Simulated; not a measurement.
# Ionising neptunium step by step, Np⁴⁸⁺ to Np⁷¹⁺

An exercise on one series of results from a longer session: the logs are not shown, and one member is left open.

Program: a radial shooting solver on a logarithmic mesh, Libxc functionals. Level of theory: scalar-relativistic Kohn-Sham, r2SCAN, spin-polarised, spherical densities, finite nucleus; open shells are filled with parallel spins first. These are calculated values, not measurements, unless marked.

## The atom as given

* element: neptunium (Z = 93)
* charges: 48 to 71
* first configuration: [Kr] 4d9
* last configuration: [Ar] 3d4

The outer shells:

Np⁴⁸⁺
```
[Kr] core
4d [↑↓][↑↓][↑↓][↑↓][↑ ]
```

Np⁷¹⁺
```
[Ar] core
3d [↑ ][↑ ][↑ ][↑ ][  ]
```

The first run:

Settings of this run:

```text
Z 93
configuration [Kr] 4d9
relativity scalar-relativistic
functional r2scan,r2scan
spin polarised
nucleus finite rms 5.7436 fm
c 137.035999084
```

Steps of the session up to this table: Np⁴⁸⁺, [Kr] 4d9.

One of the session's tables, all rows but one given; the rest of the session is left out.

Radial moments (bohr): The rows 3d up and 3d down agree to the last digit and may rest on the same set-up.

```
  level     <r>  outermost maximum (interpolated)  90 % within  nodes
  3d up  0.1349                             0.112        0.208      0
3d down  0.1349                             0.112        0.208      0
  4s up       ?                                 ?            ?      ?
4s down  0.2958                             0.289        0.419      3
  4p up  0.3116                             0.305        0.445      2
4p down  0.3117                             0.305        0.445      2
  4d up  0.3117                             0.301        0.454      1
4d down  0.3118                             0.301        0.454      1
```

Q: Estimate the row for 4s up from the others.

As computed: <r>: 0.2957; outermost maximum (interpolated): 0.289; 90 % within: 0.419; nodes: 3. In the column «<r>» it lies between 3d down (0.1349) and 4s down (0.2958).

Limits of these values: Open shells are spherical and high-spin; term and fine-structure splittings are not resolved.

Timing: 24 timed runs behind this took 0.11 to 0.19 s of wall time each (median 0.17 s), on one thread (processor not recorded).
